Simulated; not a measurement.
# InSbCl: the cost of one run

Program: an electronic-structure code. Level of theory: DFT PBE, scalar-relativistic, plane waves, PAW. These are calculated values, not measurements.

16 further runs of the same task are left out: 16 set aside as unsound or not needed.

### Step 1. The structure to begin with

It takes space group Cm (No. 8, monoclinic). Conventional cell: a = 8.126 Å, b = 4.691 Å, c = 22.767 Å, α = 90.00°, β = 90.00°, γ = 90.00°. Around Sb (site symmetry m) lie 3 In at 2.87 Å. Around In (site symmetry m) lie 4 Sb at 2.87 to 3.07 Å. Sb (site symmetry m) has 1 Cl at 2.22 Å as nearest neighbours. In (site symmetry m) is surrounded by 3 Sb at 2.81 Å and 4 Cl at 2.91 Å. Around Cl (site symmetry m) lie 1 Cl at 1.90 Å. Around Cl (site symmetry m) lie 1 Cl at 1.90 Å and 1 Sb at 2.22 Å.

Coordinates:

```cif
data_structure
_symmetry_space_group_name_H-M 'Cm'
_symmetry_Int_Tables_number 8
_cell_length_a 8.1256
_cell_length_b 4.6913
_cell_length_c 22.7667
_cell_angle_alpha 90.000
_cell_angle_beta 90.000
_cell_angle_gamma 90.000
_cell_volume 867.87
loop_
_atom_site_label
_atom_site_type_symbol
_atom_site_symmetry_multiplicity
_atom_site_Wyckoff_symbol
_atom_site_fract_x
_atom_site_fract_y
_atom_site_fract_z
_atom_site_occupancy
Sb1 Sb 2 a 0.00000 0.00000 0.17570 1
In1 In 2 a 0.83333 0.50000 0.21776 1
Sb2 Sb 2 a 0.83333 0.50000 0.35246 1
In2 In 2 a 0.16667 0.50000 0.38507 1
Cl1 Cl 2 a 0.54975 0.50000 0.44832 1
Cl2 Cl 2 a 0.78358 0.50000 0.44832 1
```

This is the geometry of the first run shown, built on a cell relaxed beforehand with the same method.

### Step 2. Plan of the line

Atoms count from 1 in the order of the input.

Cl2 lies flat over one site of a rigid substrate while its bond length and height are varied.

- distance Cl5-Cl6: 8 values from 1.900 to 2.980 Å
- height of the Cl2 axis above the plane of In4: 8 values from 0.80 to 3.60 Å

Nothing else is relaxed. Points are written as (first, second).

### Step 3. Grid point (1.900 Å, 1.44 Å)

The cell repeats along c, and a dipole correction in the vacuum removes the field between the copies.

Input file input.yaml:

```yaml
crystal:
  lattice:
    - [4.6913338506, 0.0, 0.0]
    - [-2.3456669253, 4.0628142922, 0.0]
    - [0.0, 0.0, 22.7666730593]
  atoms:
    - { symbol: Sb, position: [0.0, 0.0, 0.1756954119] }
    - { symbol: In, position: [0.3333333333, 0.6666666667, 0.2177575309] }
    - { symbol: Sb, position: [0.3333333333, 0.6666666667, 0.3524581456] }
    - { symbol: In, position: [0.6666666667, 0.3333333333, 0.3850660585] }
    - { symbol: Cl, position: [0.0497526347, -0.0497526347, 0.4483164067] }
    - { symbol: Cl, position: [0.2835806986, -0.2835806986, 0.4483164067] }
basis:
  ecutwfc: 420
kpoints:
  mp_grid: { grid: [6, 6, 1] }
hamiltonian:
  xc: pbe
  pseudopotentials: { kind: paw, paw: { folder: soft_1 } }
scf:
  occupations: { method: gaussian, width: 0.1 }
output:
  forces: true
  eigenvalues: true
efield:
  axis: 3
  dipole_correction: true
  ramp_width: 0.04
```

Started as:

```
> dft run input.yaml --threads 1 --pin off --max-ram 3072MiB --backend cpu --events-out ev --progress --plain --runs-dir out
```

Q: Estimate wall time and peak memory on 1 thread of Intel Xeon Platinum 8488C (Sapphire Rapids), shared host.

About 17 s, with a peak of 0.63 GiB.
